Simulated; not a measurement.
A first try at a search for lower mean-field states of CH5SSn, SMILES [CH3][SnH][SH], using the program through its Python package.

The script reads `ch5ssn.xyz`:
```text
8

C    -0.65720    0.92270   -0.40480
Sn    1.17080   -0.03010   -0.15500
S     1.09510   -1.27280    1.89940
H    -0.80170    1.67510    0.42610
H    -1.51790    0.20750   -0.46280
H    -0.69360    1.55240   -1.37010
H     1.46230   -1.12550   -1.48630
H     0.03430   -1.98640    1.49770
```

Run as a notebook:

**Cell 1**
```python
import dft as az
import numpy as np
```

**Cell 2**
```python
system = az.Crystal.molecule_from_extxyz("ch5ssn.xyz")
symbols = [site.symbol for site in system.cartesian_sites]
```

**Cell 3**
```python
start = np.array([site.position_ang for site in system.cartesian_sites])
for factor in [1.0, 1.5]:
    xyz = (start - start.mean(axis=0)) * factor
    scaled = az.Crystal.molecule()
    for symbol, place in zip(symbols, xyz):
        scaled = scaled.atom(symbol, place.tolist())
    job = (
        scaled.calculation()
        .basis("def2-SVP")
        .functional("PBE0", dispersion="d4")
        .spin("collinear", total=1)
    )
    for search in ("off", "standard"):
        try:
            data = job.scf(lower_state_search=search).run(threads=1).report
        except az.DftError as error:
            print(f"x{factor} search {search}: {type(error).__name__}")
            continue
        state = data["mean_field"]["state"]
        print(f"all distances x{factor}, search {search:8s} E = {data['free_energy_ev']:.5f} eV  <S^2> = {abs(state['spin_squared']):.3f}  other states met: {len(data['mean_field']['others'])}")
```
Output:
```text
Traceback (most recent call last):
  File "<cell 3>", line 9, in <module>
    .basis("def2-SVP")
     ~~~~~^^^^^^^^^^^^
  ...
dft.errors.InputError: .basis: cutoff (an energy: a number in eV, or e.g. 30 * az.Ry) is a number, got 'def2-SVP'
```

What is wrong, and how is it mended?

The fault: the basis name must go under gaussian=. The correction:

```diff
--- before
+++ after
@@
         scaled.calculation()
-        .basis("def2-SVP")
+        .basis(gaussian="def2-SVP")
         .functional("PBE0", dispersion="d4")
```

Notebook, run cell by cell (the value of a cell's last expression is shown):

(earlier cells as before)

In [3]:
```python
start = np.array([site.position_ang for site in system.cartesian_sites])
for factor in [1.0, 1.5]:
    xyz = (start - start.mean(axis=0)) * factor
    scaled = az.Crystal.molecule()
    for symbol, place in zip(symbols, xyz):
        scaled = scaled.atom(symbol, place.tolist())
    job = (
        scaled.calculation()
        .basis(gaussian="def2-SVP")
        .functional("PBE0", dispersion="d4")
        .spin("collinear", total=1)
    )
    for search in ("off", "standard"):
        try:
            data = job.scf(lower_state_search=search).run(threads=1).report
        except az.DftError as error:
            print(f"x{factor} search {search}: {type(error).__name__}")
            continue
        state = data["mean_field"]["state"]
        print(f"all distances x{factor}, search {search:8s} E = {data['free_energy_ev']:.5f} eV  <S^2> = {abs(state['spin_squared']):.3f}  other states met: {len(data['mean_field']['others'])}")
```
```text
all distances x1.0, search off      E = -17775.68814 eV  <S^2> = 0.751  other states met: 0
all distances x1.0, search standard E = -17775.68814 eV  <S^2> = 0.751  other states met: 0
all distances x1.5, search off      E = -17761.73780 eV  <S^2> = 0.991  other states met: 0
all distances x1.5, search standard E = -17761.73780 eV  <S^2> = 0.991  other states met: 7
```

Reading the output:
- Total energies depend on the basis set; only differences at equal settings carry meaning.
- The count of other states can hold repeated and symmetry-equivalent ends of the search; scaling all distances is a test, and for more than two atoms no physical path.
- The geometry comes from a force field and isn't relaxed at this level.
- def2 sets replace the cores of elements past krypton by effective core potentials.
- The expectation value of S² is noticeably off S(S+1) in at least one run, so that state is spin-contaminated.
- Timing: 41 s on 1 thread of Arm Neoverse V1 (shared host), peak memory 0.31 GiB.
